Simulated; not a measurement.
**SiBH7N2O: geometry optimisation**

Program: an electronic-structure code. Level of theory: RKS PBE-D4/def2-SVPD. These are calculated values, not measurements.

### 1 Starting geometry

SMILES `NB(N)O[SiH3]`, 12 atoms, charge 0, spin multiplicity 1.

Atoms are counted from 1 here; the program's logs count them from 0.

Bond lengths: N1–B2 1.430 Å, N1–H6 1.016 Å, N1–H7 1.015 Å, B2–N3 1.427 Å, B2–O4 1.397 Å, N3–H8 1.015 Å, N3–H9 1.014 Å, O4–Si5 1.677 Å, Si5–H10 1.509 Å, Si5–H11 1.502 Å, Si5–H12 1.501 Å. Angles: B2–N1–H6 122.9°, B2–N1–H7 123.5°, H6–N1–H7 113.6°, N1–B2–N3 122.0°, N1–B2–O4 121.2°, N3–B2–O4 116.7°, B2–N3–H8 121.1°, B2–N3–H9 124.6°, H8–N3–H9 114.2°, B2–O4–Si5 135.5°, O4–Si5–H10 111.4°, O4–Si5–H11 109.0°, O4–Si5–H12 108.9°, H10–Si5–H11 109.0°, H10–Si5–H12 109.0°, H11–Si5–H12 109.5°.

Geometry (Å):

```
N    -1.06058    1.00672    0.57647
B    -0.29191   -0.19141    0.71099
N    -0.40183   -1.03638    1.85504
O     0.60505   -0.59201   -0.28260
Si    1.08559    0.00670   -1.77340
H    -0.98450    1.62405   -0.22692
H    -1.72100    1.33100    1.27629
H     0.14579   -1.88777    1.93355
H    -1.01335   -0.86047    2.64508
H     0.41080    1.31966   -2.08407
H     0.73052   -0.98982   -2.83936
H     2.57234    0.21446   -1.75697
```

### 2 Relaxation

input.yaml

```yaml
crystal:
  periodic: [false, false, false]
  atoms:
    - { symbol: "N", position_ang: [-1.060576, 1.006722, 0.576473] }
    - { symbol: B, position_ang: [-0.291913, -0.19141, 0.710988] }
    - { symbol: "N", position_ang: [-0.401833, -1.03638, 1.855039] }
    - { symbol: O, position_ang: [0.605047, -0.592015, -0.282603] }
    - { symbol: Si, position_ang: [1.085589, 0.006696, -1.773403] }
    - { symbol: H, position_ang: [-0.984504, 1.624046, -0.226923] }
    - { symbol: H, position_ang: [-1.721005, 1.330996, 1.276293] }
    - { symbol: H, position_ang: [0.145792, -1.887775, 1.933552] }
    - { symbol: H, position_ang: [-1.013353, -0.860467, 2.645082] }
    - { symbol: H, position_ang: [0.4108, 1.319656, -2.084069] }
    - { symbol: H, position_ang: [0.730515, -0.989824, -2.839361] }
    - { symbol: H, position_ang: [2.57234, 0.214455, -1.756968] }
basis:
  gaussian: { orbitals: def2-SVPD }
hamiltonian:
  xc: pbe
  dispersion: d4
output:
  forces: true
relax:
  f_tol: 0.003
  max_steps: 120
```

The run is started by

```sh
$ dft run input.yaml --threads 1 --pin off --max-ram 2560MiB --backend cpu --events-out ev --progress --plain --runs-dir out
```

What time and memory should one allow on 1 thread of Arm Neoverse V2, shared host?

About 36 s, with a peak of 0.2 GiB.
